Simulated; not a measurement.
# Ga4N4Cl: the cost of one run

Program: an electronic-structure code. Level of theory: DFT PBE, scalar-relativistic, plane waves, PAW. These are calculated values, not measurements.

The COD entry's cell or inner coordinates are ideal or old and differ from later refinements, so a difference from it is no clean test against experiment.

3 further runs of the same task are left out: 1 that didn't finish, 2 set aside as unsound or not needed.

## 1. The structure to begin with

It takes space group P6_3mc (No. 186, hexagonal). Conventional cell: a = 3.180 Å, b = 3.180 Å, c = 5.166 Å, α = 90.00°, β = 90.00°, γ = 120.00°. Ga (site symmetry 3m) is surrounded by 4 N at 1.94 to 1.95 Å. Around N (site symmetry 3m) lie 4 Ga at 1.94 to 1.95 Å.

Coordinates:

```
Ga N
1.0
     3.18000    0.00000    0.00000
    -1.59000    2.75396    0.00000
     0.00000    0.00000    5.16600
Ga N
2 2
Direct
  0.33333 0.66667 0.00000
  0.66667 0.33333 0.50000
  0.33333 0.66667 0.37500
  0.66667 0.33333 0.87500
```

Source of the structure: the Crystallography Open Database.

## 6. The grid

Atoms count from 1 in the order of the input.

Cl is moved over the surface cell; relaxed at each place: the height of the adsorbate's atoms; substrate rigid; the origin of the map has the adsorbate above Ga8.

- position of Cl9 along the first surface vector, from above Ga8: 6 values from 0.000 to 0.833, periodic
- position of Cl9 along the second surface vector, from above Ga8: 6 values from 0.000 to 0.833, periodic

Relaxed at each point: the height of the adsorbate's atoms; substrate rigid. Points are written as (first, second).

The two vectors of the plane (Å): (3.219, 0.000, 0.000); (-1.609, 2.787, 0.000).

(The set-up runs are not shown.)

## 7. Grid point (0/6, 0/6) of the map's two axes

The input, input.yaml:

```yaml
crystal:
  lattice:
    - [3.2186527283, 0.0, 0.0]
    - [-1.6093263641, 2.7874350287, 0.0]
    - [0.0, 0.0, 24.0282567052]
  atoms:
    - { symbol: "N", position: [0.3333333333, 0.6666666667, 0.1664706703] }
    - { symbol: Ga, position: [0.6666666667, 0.3333333333, 0.1933704612] }
    - { symbol: "N", position: [0.6666666667, 0.3333333333, 0.2755815424] }
    - { symbol: Ga, position: [0.3333333333, 0.6666666667, 0.3024813333] }
    - { symbol: "N", position: [0.3333333333, 0.6666666667, 0.3877403263] }
    - { symbol: Ga, position: [0.6666666667, 0.3333333333, 0.4109604561] }
    - { symbol: "N", position: [0.6666666667, 0.3333333333, 0.4977455387] }
    - { symbol: Ga, position: [0.3333333333, 0.6666666667, 0.5213968229] }
    - { symbol: Cl, position: [0.3333333333, 0.6666666667, 0.6146203982], spin: 1.0 }
basis:
  ecutwfc: 420
kpoints:
  mp_grid: { grid: [9, 9, 1] }
hamiltonian:
  xc: pbe
  pseudopotentials: { kind: paw, paw: { folder: soft_1 } }
scf:
  occupations: { method: gaussian, width: 0.05 }
output:
  forces: true
  eigenvalues: true
  populations: true
  write_density: true
  write_potential: true
  elf: true
  volumetric_format: npy
magnetization:
  spin_polarized: true
relax:
  adjacent_minimum: "off"
  f_tol: 0.025
  max_steps: 16
  constraints: [{ sites: [0, 1, 2, 3, 4, 5, 6, 7] }, { sites: [8], fix: xy }]
efield:
  axis: 3
  dipole_correction: true
  ramp_width: 0.04
```

The run is started by

```sh
dft run input.yaml --threads 2 --pin off --max-ram 6144MiB --backend cpu --events-out ev --progress --plain --runs-dir out
```

What time and memory should one allow on 2 threads of Arm Neoverse V2, shared host?

About 45 s, with a peak of 0.57 GiB.
